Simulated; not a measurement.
# CsGe2O4: a trial structure relaxed, part 2 of 3

Where does this trial cell of CsGe2O4 go when cell and atoms are let free?

DFT PBE, scalar-relativistic, plane waves, PAW. Earlier steps stand in the parts before.

**3. A loose first relaxation**

Input file input.yaml:

```yaml
crystal:
  lattice:
    - [5.10683018, 0.0, 0.0]
    - [0.0, 5.10683018, 0.0]
    - [0.0, 0.0, 8.97922786]
  atoms:
    - { symbol: Cs, position: [0.0, 0.5, 0.0] }
    - { symbol: Cs, position: [0.5, 0.0, 0.5] }
    - { symbol: Ge, position: [0.5, 0.0, 0.0] }
    - { symbol: Ge, position: [0.0, 0.5, 0.5] }
    - { symbol: Ge, position: [0.0, 0.0, 0.25] }
    - { symbol: Ge, position: [0.0, 0.0, 0.75] }
    - { symbol: O, position: [0.25, 0.0, 0.125] }
    - { symbol: O, position: [0.75, 0.0, 0.125] }
    - { symbol: O, position: [0.25, 0.0, 0.875] }
    - { symbol: O, position: [0.75, 0.0, 0.875] }
    - { symbol: O, position: [0.0, 0.25, 0.375] }
    - { symbol: O, position: [0.0, 0.75, 0.375] }
    - { symbol: O, position: [0.0, 0.25, 0.625] }
    - { symbol: O, position: [0.0, 0.75, 0.625] }
basis:
  ecutwfc: 420
kpoints:
  mp_grid: { grid: [4, 4, 2] }
hamiltonian:
  xc: pbe
scf:
  occupations: { method: gaussian, width: 0.1 }
  lower_state_search: "off"
output:
  forces: true
  stress: true
  eigenvalues: true
relax:
  adjacent_minimum: "off"
  f_tol: 0.04
  max_steps: 70
  cell: { stress_tol: 0.4 }
```

Run with:

```
$ dft run input.yaml --threads 1 --pin off --max-ram 2560MiB --backend cpu --events-out ev --progress --plain --runs-dir out
```

Standard output:

```text
Warning: RAYON_NUM_THREADS=1 ignored (pool sized by the plan → 1); use --threads N
[... 10 set-up lines as earlier in the session ...]
Crystal: 14 atoms, lattice volume = 234.176 Å³
Basis set: ecut = 420 eV, 4567 PW (Γ), exchange–correlation on 72×72×128 points (8 copies of the dense FFT grid, shifted against one another)
Bands: 75, of which v1, the nominal top of the filled ones, is band 61 counted from 1 (60 counted from 0)
[... 2 set-up lines as earlier in the session ...]
k-points: 12 of 32
[... 10 set-up lines as earlier in the session ...]
SCF iter   1: F=—  HF=-33053.090571 eV  |F-HF|=—  |Δ(HF+E_count)|=         —  Δρ=3.79e-3  dr2=4.74e-2  ethr=1.77e-3  ⟨swp⟩=6.8  Hψ=3752  notcnv=0  defer=14
preconditioner: auto → LDOS  [insulator: Δε(μ)=0.122 eV  Ē_g=19.481 eV  σ=0.100 eV  W_gap=0.57  n_scr=54 (ndim 8)  ℏωp=26.8 eV  f_vac=0.164  D(μ)=3.72/eV (n_scr^D=16)  ε∞_Penn≈2.9  β→1.0]
SCF iter   2: F=—  HF=-33053.096829 eV  |F-HF|=—  |Δ(HF+E_count)|=   6.26e-3  Δρ=1.58e-3  dr2=1.19e-2  ethr=3.88e-5  ⟨swp⟩=2.2  Hψ=1586  notcnv=0  defer=76
SCF iter   3: F=—  HF=-33053.099582 eV  |F-HF|=—  |Δ(HF+E_count)|=   2.75e-3  Δρ=8.39e-4  dr2=2.55e-3  ethr=9.74e-6  ⟨swp⟩=2.0  Hψ=1554  notcnv=0  defer=76
SCF iter   4: F=—  HF=-33053.100250 eV  |F-HF|=—  |Δ(HF+E_count)|=   6.68e-4  Δρ=4.90e-4  dr2=7.52e-4  ethr=2.09e-6  ⟨swp⟩=2.0  Hψ=1538  notcnv=0  defer=76
SCF iter   5: F=—  HF=-33053.099951 eV  |F-HF|=—  |Δ(HF+E_count)|=   2.99e-4  Δρ=1.26e-4  dr2=2.99e-5  ethr=6.16e-7  ⟨swp⟩=2.0  Hψ=1539  notcnv=0  defer=76
SCF iter   6: F=—  HF=-33053.099640 eV  |F-HF|=—  |Δ(HF+E_count)|=   3.11e-4  Δρ=4.01e-5  dr2=4.00e-6  ethr=2.45e-8  ⟨swp⟩=2.0  Hψ=1615  notcnv=0  defer=76
SCF iter   7: F=—  HF=-33053.099646 eV  |F-HF|=—  |Δ(HF+E_count)|=   5.65e-6  Δρ=1.37e-5  dr2=5.15e-7  ethr=3.28e-9  ⟨swp⟩=2.1  Hψ=1541  notcnv=0  defer=76
SCF iter   8: F=-33053.099647 eV  HF=-33053.099646 eV  |F-HF|=1.06e-7  |Δ(HF+E_count)|=   9.41e-7  Δρ=3.58e-6  dr2=4.21e-8  ethr=8.20e-11  ⟨swp⟩=11.4  Hψ=4143  notcnv=0
SCF 1 converged in 8 iterations: F = -33053.099647 eV  dr2 = 4.21e-8
relax step   1: F+E_penalty+E_count = -33053.09964660 eV  Δ(F+E_penalty+E_count) = +0.000e0 eV  max|allowed force component| = 3.009e0 eV/Å  Δτ_max = 0.0000 Å  P = +27.684 GPa  Ω = 234.176 Å³  (8 SCF iters, dr2 threshold 1.00e-7 eV, accepted)
Crystal: 14 atoms, lattice volume = 262.085 Å³
Basis set: ecut = 420 eV, 5095 PW (Γ), exchange–correlation on 72×72×128 points (8 copies of the dense FFT grid, shifted against one another)
Initial density: handed on by an earlier stage of this run
Initial wavefunctions: those handed on with the density
iter 1 solved again at ethr=4.21e-4 eV; its pass at ethr=3.10e-3 eV (dr2=5.13e-1 eV) is discarded
SCF iter   1: F=—  HF=-33057.179487 eV  |F-HF|=—  |Δ(HF+E_count)|=         —  Δρ=1.64e-2  dr2=5.09e-1  ethr=4.21e-4  ⟨swp⟩=2.7  Hψ=3949  notcnv=0
preconditioner: auto → LDOS  [metal: Δε(μ)=0.183 eV  Ē_g=18.812 eV  σ=0.100 eV  W_gap=0.50  n_scr=58 (ndim 8)  ℏωp=25.3 eV  f_vac=0.179  D(μ)=5.80/eV (n_scr^D=36)  β→1.0]
SCF iter   2: F=—  HF=-33057.112081 eV  |F-HF|=—  |Δ(HF+E_count)|=   6.74e-2  Δρ=6.34e-3  dr2=9.45e-2  ethr=4.17e-4  ⟨swp⟩=2.8  Hψ=1812  notcnv=0
SCF iter   3: F=—  HF=-33057.086294 eV  |F-HF|=—  |Δ(HF+E_count)|=   2.58e-2  Δρ=2.68e-3  dr2=1.50e-2  ethr=7.75e-5  ⟨swp⟩=2.2  Hψ=1805  notcnv=0  defer=9
SCF iter   4: F=—  HF=-33057.085978 eV  |F-HF|=—  |Δ(HF+E_count)|=   3.16e-4  Δρ=1.22e-3  dr2=5.57e-3  ethr=1.23e-5  ⟨swp⟩=2.0  Hψ=1608  notcnv=0  defer=17
SCF iter   5: F=—  HF=-33057.086025 eV  |F-HF|=—  |Δ(HF+E_count)|=   4.70e-5  Δρ=4.52e-4  dr2=7.50e-4  ethr=4.57e-6  ⟨swp⟩=2.0  Hψ=1572  notcnv=0  defer=17
SCF iter   6: F=—  HF=-33057.086746 eV  |F-HF|=—  |Δ(HF+E_count)|=   7.22e-4  Δρ=1.58e-4  dr2=1.22e-4  ethr=6.15e-7  ⟨swp⟩=2.0  Hψ=1214  notcnv=0  defer=18
SCF iter   7: F=—  HF=-33057.086828 eV  |F-HF|=—  |Δ(HF+E_count)|=   8.14e-5  Δρ=4.67e-5  dr2=9.99e-6  ethr=1.00e-7  ⟨swp⟩=2.0  Hψ=1200  notcnv=0  defer=18
SCF iter   8: F=-33057.086827 eV  HF=-33057.086828 eV  |F-HF|=1.06e-6  |Δ(HF+E_count)|=   3.79e-7  Δρ=2.00e-5  dr2=1.29e-6  ethr=1.15e-9  ⟨swp⟩=8.3  Hψ=5165  notcnv=0
SCF 2 converged in 8 iterations: F = -33057.086827 eV  dr2 = 1.29e-6
relax step   2: F+E_penalty+E_count = -33057.08682712 eV  Δ(F+E_penalty+E_count) = -3.987e0 eV  max|allowed force component| = 1.531e0 eV/Å  Δτ_max = 0.0503 Å  P = +11.851 GPa  Ω = 262.085 Å³  energy of the carried Pulay correction = -7.201e-2 eV  (8 SCF iters, dr2 threshold 1.40e-6 eV, accepted)
Crystal: 14 atoms, lattice volume = 289.425 Å³
Basis set: ecut = 420 eV, 5627 PW (Γ), exchange–correlation on 72×72×128 points (8 copies of the dense FFT grid, shifted against one another)
iter 1 solved again at ethr=2.86e-4 eV; its pass at ethr=3.10e-3 eV (dr2=3.48e-1 eV) is discarded
SCF iter   1: F=—  HF=-33058.582070 eV  |F-HF|=—  |Δ(HF+E_count)|=         —  Δρ=1.45e-2  dr2=3.48e-1  ethr=2.86e-4  ⟨swp⟩=2.4  Hψ=4391  notcnv=0
preconditioner: auto → LDOS  [insulator: Δε(μ)=0.132 eV  Ē_g=18.314 eV  σ=0.100 eV  W_gap=0.57  n_scr=58 (ndim 8)  ℏωp=24.1 eV  f_vac=0.219  D(μ)=3.38/eV (n_scr^D=16)  ε∞_Penn≈2.7  β→1.0]
SCF iter   2: F=—  HF=-33058.543400 eV  |F-HF|=—  |Δ(HF+E_count)|=   3.87e-2  Δρ=6.13e-3  dr2=7.09e-2  ethr=2.85e-4  ⟨swp⟩=2.8  Hψ=1844  notcnv=0
SCF iter   3: F=—  HF=-33058.517556 eV  |F-HF|=—  |Δ(HF+E_count)|=   2.58e-2  Δρ=1.66e-3  dr2=5.24e-3  ethr=5.81e-5  ⟨swp⟩=2.2  Hψ=1821  notcnv=0  defer=52
SCF iter   4: F=—  HF=-33058.516137 eV  |F-HF|=—  |Δ(HF+E_count)|=   1.42e-3  Δρ=5.90e-4  dr2=1.17e-3  ethr=4.29e-6  ⟨swp⟩=2.2  Hψ=1552  notcnv=0  defer=52
SCF iter   5: F=—  HF=-33058.516079 eV  |F-HF|=—  |Δ(HF+E_count)|=   5.85e-5  Δρ=2.28e-4  dr2=1.27e-4  ethr=9.55e-7  ⟨swp⟩=2.0  Hψ=1560  notcnv=0  defer=52
SCF iter   6: F=—  HF=-33058.516087 eV  |F-HF|=—  |Δ(HF+E_count)|=   8.23e-6  Δρ=7.24e-5  dr2=2.15e-5  ethr=1.04e-7  ⟨swp⟩=2.7  Hψ=1537  notcnv=0  defer=52
SCF iter   7: F=-33058.516084 eV  HF=-33058.516084 eV  |F-HF|=3.78e-7  |Δ(HF+E_count)|=   3.10e-6  Δρ=1.34e-5  dr2=7.03e-7  ethr=1.15e-9  ⟨swp⟩=9.2  Hψ=5013  notcnv=0
SCF 3 converged in 7 iterations: F = -33058.516084 eV  dr2 = 7.03e-7
relax step   3: F+E_penalty+E_count = -33058.51608352 eV  Δ(F+E_penalty+E_count) = -1.429e0 eV  max|allowed force component| = 6.735e-1 eV/Å  Δτ_max = 0.0650 Å  P = +0.984 GPa  Ω = 289.425 Å³  energy of the carried Pulay correction = -1.352e-1 eV  (7 SCF iters, dr2 threshold 1.40e-6 eV, accepted)
[... 12 lines left out ...]
relax step   4: F+E_penalty+E_count = -33058.68670048 eV  Δ(F+E_penalty+E_count) = -1.706e-1 eV  max|allowed force component| = 2.109e-1 eV/Å  Δτ_max = 0.0656 Å  P = +0.242 GPa  Ω = 291.487 Å³  energy of the carried Pulay correction = -1.397e-1 eV  (7 SCF iters, dr2 threshold 1.40e-6 eV, accepted)
[... 12 lines left out ...]
relax step   5: F+E_penalty+E_count = -33058.70425264 eV  Δ(F+E_penalty+E_count) = -1.755e-2 eV  max|allowed force component| = 4.644e-2 eV/Å  Δτ_max = 0.0293 Å  P = -0.047 GPa  Ω = 291.363 Å³  energy of the carried Pulay correction = -1.394e-1 eV  (7 SCF iters, dr2 threshold 1.40e-6 eV, accepted)
[... 10 lines left out ...]
relax step   6: F+E_penalty+E_count = -33058.70776070 eV  Δ(F+E_penalty+E_count) = -3.508e-3 eV  max|allowed force component| = 6.882e-3 eV/Å  Δτ_max = 0.0037 Å  P = -0.010 GPa  Ω = 291.635 Å³  energy of the carried Pulay correction = -1.400e-1 eV  (6 SCF iters, dr2 threshold 6.80e-7 eV, accepted)
[... 13 lines left out ...]
relax step   7: F+E_penalty+E_count = -33059.19240003 eV  Δ(F+E_penalty+E_count) = -4.846e-1 eV  max|allowed force component| = 1.558e-2 eV/Å  Δτ_max = 0.0000 Å  P = +2.142 GPa  Ω = 291.635 Å³  stress off target by 2.51e0 GPa  SCF on the basis re-selected at this cell (its energy is not comparable with the rows above)  (8 SCF iters)
[... 13 lines left out ...]
relax step   8: F+E_penalty+E_count = -33059.25868999 eV  Δ(F+E_penalty+E_count) = -6.629e-2 eV  max|allowed force component| = 7.604e-2 eV/Å  Δτ_max = 0.0157 Å  P = +0.057 GPa  Ω = 300.651 Å³  energy of the carried Pulay correction = -2.117e-2 eV  (7 SCF iters, dr2 threshold 1.40e-6 eV, accepted)
[... 10 lines left out ...]
relax step   9: F+E_penalty+E_count = -33059.25936683 eV  Δ(F+E_penalty+E_count) = -6.768e-4 eV  max|allowed force component| = 3.775e-3 eV/Å  Δτ_max = 0.0065 Å  P = -0.081 GPa  Ω = 301.807 Å³  energy of the carried Pulay correction = -2.428e-2 eV  (5 SCF iters, dr2 threshold 3.61e-7 eV, accepted)
iter 1 solved again at ethr=2.33e-7 eV; its pass at ethr=3.10e-3 eV (dr2=2.84e-4 eV) is discarded
SCF iter   1: F=—  HF=-33059.248867 eV  |F-HF|=—  |Δ(HF+E_count)|=         —  Δρ=7.47e-4  dr2=1.63e-4  ethr=2.33e-7  ⟨swp⟩=3.2  Hψ=6157  notcnv=0
preconditioner: auto → LDOS  [metal: Δε(μ)=0.092 eV  Ē_g=18.218 eV  σ=0.100 eV  W_gap=0.47  n_scr=66 (ndim 8)  ℏωp=23.6 eV  f_vac=0.222  D(μ)=4.18/eV (n_scr^D=20)  β→1.0]
SCF iter   2: F=—  HF=-33059.289187 eV  |F-HF|=—  |Δ(HF+E_count)|=   4.03e-2  Δρ=9.15e-5  dr2=8.68e-5  ethr=1.34e-7  ⟨swp⟩=3.7  Hψ=2034  notcnv=0  defer=1
SCF iter   3: F=—  HF=-33059.289052 eV  |F-HF|=—  |Δ(HF+E_count)|=   1.35e-4  Δρ=5.29e-5  dr2=1.42e-5  ethr=7.11e-8  ⟨swp⟩=2.1  Hψ=1248  notcnv=0  defer=1
SCF iter   4: F=—  HF=-33059.289404 eV  |F-HF|=—  |Δ(HF+E_count)|=   3.51e-4  Δρ=2.51e-5  dr2=2.31e-6  ethr=1.16e-8  ⟨swp⟩=2.3  Hψ=1473  notcnv=0  defer=1
SCF iter   5: F=—  HF=-33059.289400 eV  |F-HF|=—  |Δ(HF+E_count)|=   3.52e-6  Δρ=7.39e-6  dr2=9.83e-8  ethr=1.90e-9  ⟨swp⟩=2.0  Hψ=1624  notcnv=0  defer=1
SCF iter   6: F=—  HF=-33059.289402 eV  |F-HF|=—  |Δ(HF+E_count)|=   1.67e-6  Δρ=2.93e-6  dr2=3.47e-8  ethr=8.06e-11  ⟨swp⟩=2.0  Hψ=1623  notcnv=0  defer=1
SCF iter   7: F=-33059.289402 eV  HF=-33059.289402 eV  |F-HF|=1.03e-9  |Δ(HF+E_count)|=   2.48e-8  Δρ=1.42e-6  dr2=8.70e-9  ethr=7.34e-12  ⟨swp⟩=4.8  Hψ=3530  notcnv=0
SCF 10 converged in 7 iterations: F = -33059.289402 eV  dr2 = 8.70e-9
relax step  10: F+E_penalty+E_count = -33059.28940182 eV  Δ(F+E_penalty+E_count) = -3.003e-2 eV  max|allowed force component| = 5.075e-3 eV/Å  Δτ_max = 0.0000 Å  P = -0.036 GPa  Ω = 301.807 Å³  stress off target by 1.30e-1 GPa  SCF on the basis re-selected at this cell (its energy is not comparable with the rows above)  (7 SCF iters)
basis re-selected at this cell: Δ(F+E_penalty+E_count) = -3.003e-2 eV, ΔP = +0.045 GPa vs the last step (what re-selecting the basis moved, of the pressure what is left beyond the Pulay correction that the steps carried, after the strain that the cell walked since its last selection, with what the two solves' SCF thresholds leave and, on support functions, any second-order correction that the steps lacked; it is no measure of the basis error at this ecutwfc). This SCF's stress stands 1.30e-1 GPa from its target on what of the cell is left free (relax.cell.stress_tol is 4.00e-1 GPa) and its largest allowed force component is 5.07e-3 eV/Å (relax.f_tol is 4.00e-2 eV/Å): within both
SCF converged after 7 iterations
Free energy (F): -33059.289402 eV
Harris-Foulkes:  -33059.289402 eV  (|F-HF|=1.03e-9)
Internal energy: -33059.268615 eV  (E = F + TS)
E sigma→0 (E₀):  -33059.279008 eV
Entropy (-TS):   -0.020787 eV (-1.485 meV/atom)
Fermi energy:    5.016115 eV
--- Per-component energies (eV) ---
  E_band       = -1117.119313
  E_kinetic    = 2123.515635
  E_local      = -18595.954545  (includes V_loc(G=0)·N_el)
  E_nonlocal   = 2132.374505
  E_hartree    = 8037.517438
  E_xc         = -1235.325910
  E_vxc        = -1257.143010  (∫ρ·V_xc dr)
  E_paw        = -19488.113398  (= ΣΔE_a)
  E_vpaw       = -1594.963558  (= ΣTr[D̂ρ^β])
  E_aug_tail   = 0.020465  (compensation charges beyond the density's cutoff)
  E_ewald      = -6033.302805
  E_smearing   = -0.020787  (= −TS)
  E_closure    = -0.000000  (closes the sum)
  Σ components = -33059.289402   (vs F -33059.289402, Δ=0.00e0)
--- Forces (eV/Å), atoms counted from 1 ---
  atom   1  Cs    -0.00000000     0.00000000     0.00000000
  atom   2  Cs    -0.00000000    -0.00000000    -0.00000000
  atom   3  Ge     0.00000000    -0.00000000    -0.00000000
  atom   4  Ge    -0.00000000    -0.00000000     0.00000000
  atom   5  Ge     0.00000000     0.00000000    -0.00000000
  atom   6  Ge    -0.00000000     0.00000000    -0.00000000
  atom   7  O      0.00507476    -0.00000000     0.00063703
  atom   8  O     -0.00507476     0.00000000     0.00063703
  atom   9  O      0.00507476    -0.00000000    -0.00063703
  atom  10  O     -0.00507476     0.00000000    -0.00063703
  atom  11  O      0.00000000     0.00507476    -0.00063703
  atom  12  O     -0.00000000    -0.00507476    -0.00063703
  atom  13  O      0.00000000     0.00507476     0.00063703
  atom  14  O     -0.00000000    -0.00507476     0.00063703
  max |Σ_I F_I| component: 8.50e-17 eV/Å
--- Stress (GPa, compression-positive) ---
        0.011347      -0.000000       0.000000
       -0.000000       0.011347       0.000000
        0.000000       0.000000      -0.130086
  P = ⅓ Tr σ = -0.0358 GPa (-0.358 kbar)
--- Band table (eV; the first three rows and the last of 12) ---
  k-point 0: bands = ["-20.5198", "-20.5067", "-20.4713", "-20.4713", "-20.3779", "-20.3779", "-20.3677", "-20.3676", "-20.3469", "-20.3339", "-20.2984", "-20.2984", "-20.2614", "-20.2614", "-20.2239", "-20.2233", "-20.1209", "-20.1208", "-20.1007", "-20.1005", "-16.7803", "-16.7568", "-14.9359", "-14.5578", "-13.9061", "-13.4759", "-13.4759", "-13.2795", "-12.8675", "-12.8675", "-6.4707", "-4.6755", "-4.1132", "-3.7436", "-3.7436", "-3.6523", "-3.6523", "-3.5932", "-3.4622", "-1.7351", "-1.7351", "-1.5872", "-0.2564", "-0.2564", "0.1289", "0.5659", "0.9590", "0.9590", "1.4402", "1.8236", "1.9480", "1.9480", "2.1751", "2.1956", "2.2793", "2.4591", "2.4591", "2.7311", "2.8801", "3.1892", "3.1892", "5.8210", "6.9207", "6.9207", "7.2011", "7.6115", "8.9970", "9.2216", "9.6393", "10.3271", "10.4732", "10.4732", "10.5639", "10.5770", "10.5770"]
  k-point 1: bands = ["-20.5135", "-20.5135", "-20.4714", "-20.4714", "-20.3779", "-20.3779", "-20.3676", "-20.3676", "-20.3401", "-20.3401", "-20.2982", "-20.2982", "-20.2615", "-20.2615", "-20.2236", "-20.2236", "-20.1208", "-20.1208", "-20.1006", "-20.1006", "-16.7683", "-16.7683", "-14.7949", "-14.7949", "-13.5485", "-13.5485", "-13.4754", "-13.4754", "-12.8682", "-12.8682", "-5.8869", "-5.8869", "-3.7155", "-3.7155", "-3.6548", "-3.6548", "-3.5531", "-3.5531", "-2.5766", "-2.5766", "-1.8270", "-1.8270", "-0.2394", "-0.2394", "0.4254", "0.4254", "1.2316", "1.2316", "1.5853", "1.5853", "1.7383", "1.7383", "1.9671", "1.9671", "2.4538", "2.4538", "2.5517", "2.5517", "3.1590", "3.1590", "4.2620", "4.2620", "7.0038", "7.0038", "7.8961", "7.8961", "8.9683", "8.9683", "9.6979", "9.6979", "9.9668", "9.9668", "10.5130", "10.5130", "11.0201"]
  k-point 2: bands = ["-20.5184", "-20.5092", "-20.4713", "-20.4694", "-20.3779", "-20.3779", "-20.3677", "-20.3676", "-20.3374", "-20.3371", "-20.2983", "-20.2941", "-20.2746", "-20.2614", "-20.2237", "-20.2228", "-20.1210", "-20.1206", "-20.1006", "-20.1006", "-16.7733", "-16.7561", "-14.8806", "-14.4773", "-13.9642", "-13.5296", "-13.4753", "-13.3666", "-12.8994", "-12.8673", "-6.1980", "-4.4230", "-4.3027", "-3.7291", "-3.6745", "-3.6656", "-3.6403", "-3.5772", "-3.4831", "-2.0147", "-1.7348", "-1.7128", "-0.3254", "-0.2373", "0.2760", "0.6842", "0.7791", "0.7887", "1.6589", "1.6708", "1.7131", "1.9402", "2.1058", "2.2131", "2.2210", "2.3123", "2.4503", "2.6632", "2.9575", "3.2063", "3.6272", "5.5512", "6.6281", "7.0299", "7.5787", "8.4212", "9.1510", "9.5136", "9.5513", "9.8379", "10.1862", "10.4052", "10.5327", "10.6942", "10.9829"]
  k-point 11: bands = ["-20.5152", "-20.5152", "-20.4676", "-20.4676", "-20.3779", "-20.3779", "-20.3678", "-20.3678", "-20.3184", "-20.3184", "-20.2969", "-20.2969", "-20.2903", "-20.2903", "-20.2221", "-20.2221", "-20.1208", "-20.1208", "-20.1006", "-20.1006", "-16.7545", "-16.7545", "-14.4088", "-14.4088", "-14.0423", "-14.0423", "-13.4744", "-13.4744", "-12.9380", "-12.9380", "-4.5373", "-4.5373", "-3.9562", "-3.9562", "-3.7500", "-3.7500", "-3.5771", "-3.5771", "-3.4912", "-3.4912", "-1.8644", "-1.8644", "-0.1467", "-0.1467", "0.7722", "0.7722", "1.1641", "1.1641", "1.3690", "1.3690", "1.3948", "1.3948", "1.9679", "1.9679", "1.9999", "1.9999", "2.5236", "2.5236", "2.6596", "2.6596", "5.4882", "5.4882", "6.7981", "6.7981", "8.4137", "8.4137", "9.7040", "9.7040", "10.3654", "10.3654", "10.5056", "10.5056", "10.7375", "10.7375", "10.7656"]
--- Relaxed structure (8 steps of the walk, 8 accepted, 2 SCFs on fresh bases) ---
  F+E_penalty+E_count = -33059.28940182 eV   max|allowed force component| = 5.075e-3 eV/Å   (the final SCF, on the basis selected at the relaxed cell)
  cell:  # Å, volume = 301.8068 Å³
    - [5.7493902365744125, -2.0743783886213725e-33, 0.0]
    - [-2.0743783886213725e-33, 5.7493902365744125, 0.0]
    - [0.0, 0.0, 9.130306940454831]
  atoms:
    - { symbol: Cs, position: [-4.852670456828496e-20, 0.49999999999999994, -1.1039596869090173e-19] }
    - { symbol: Cs, position: [0.49999999999999994, -3.0170260243699515e-34, 0.5] }
    - { symbol: Ge, position: [0.49999999999999994, 7.542565060924879e-35, -1.1039596869090173e-19] }
    - { symbol: Ge, position: [-4.8526704568283754e-20, 0.49999999999999994, 0.5] }
    - { symbol: Ge, position: [-4.85267045682842e-20, 8.177665425168012e-54, 0.25] }
    - { symbol: Ge, position: [-4.85267045682842e-20, 8.177665425168012e-54, 0.7499999999999999] }
    - { symbol: O, position: [0.26706248770862956, -2.0270643601235612e-34, 0.14840923873910575] }
    - { symbol: O, position: [0.7329375122913704, -4.2426928467702423e-35, 0.14840923873910575] }
    - { symbol: O, position: [0.26706248770862956, -1.6499361070773174e-34, 0.8515907612608944] }
    - { symbol: O, position: [0.7329375122913704, 2.4041926131698053e-34, 0.8515907612608943] }
    - { symbol: O, position: [-4.8526704568284374e-20, 0.26706248770862956, 0.3515907612608942] }
    - { symbol: O, position: [-4.8526704568284043e-20, 0.7329375122913704, 0.3515907612608942] }
    - { symbol: O, position: [-4.8526704568284224e-20, 0.26706248770862956, 0.6484092387391057] }
    - { symbol: O, position: [-4.8526704568284043e-20, 0.7329375122913704, 0.6484092387391058] }
```

It took 3.9 min on 1 thread of Arm Neoverse V1, shared host; peak memory 0.63 GiB.

The steps of the relaxation:

```
step  E - E(step 1) (eV/cell)  largest force component (eV/Å)  pressure (GPa)  volume (Å³)
   1                   0.0000                          3.0085           27.68       234.18
   2                  -3.9872                          1.5307           11.85       262.08
   3                  -5.4164                          0.6735            0.98       289.42
   4                  -5.5871                          0.2109            0.24       291.49
   5                  -5.6046                          0.0464           -0.05       291.36
   6                  -5.6081                          0.0069           -0.01       291.64
   7                  -6.0928                          0.0156            2.14       291.64
   8                  -6.1590                          0.0760            0.06       300.65
   9                  -6.1597                          0.0038           -0.08       301.81
  10                  -6.1898                          0.0051           -0.04       301.81
```

Step 1 is the start. Steps 7, 10 each repeat the geometry before them on a plane-wave basis chosen anew, so the energy can jump there without any move.

|  | before | after | change |
| --- | --- | --- | --- |
| a (Å) | 5.107 | 5.749 | +12.6 % |
| b (Å) | 5.107 | 5.749 | +12.6 % |
| c (Å) | 8.979 | 9.130 | +1.7 % |
| volume (Å³/atom) | 16.73 | 21.56 | +28.9 % |
| shortest distance (Å) | 1.700 | 1.794 | +5.5 % |
| space group (0.01 Å) | P4_2/mmc | P4_2/mmc | same |

The run keeps the 16 symmetry operations of the start, so it could not have lowered the symmetry.

(Continued in part 3 of 3.)
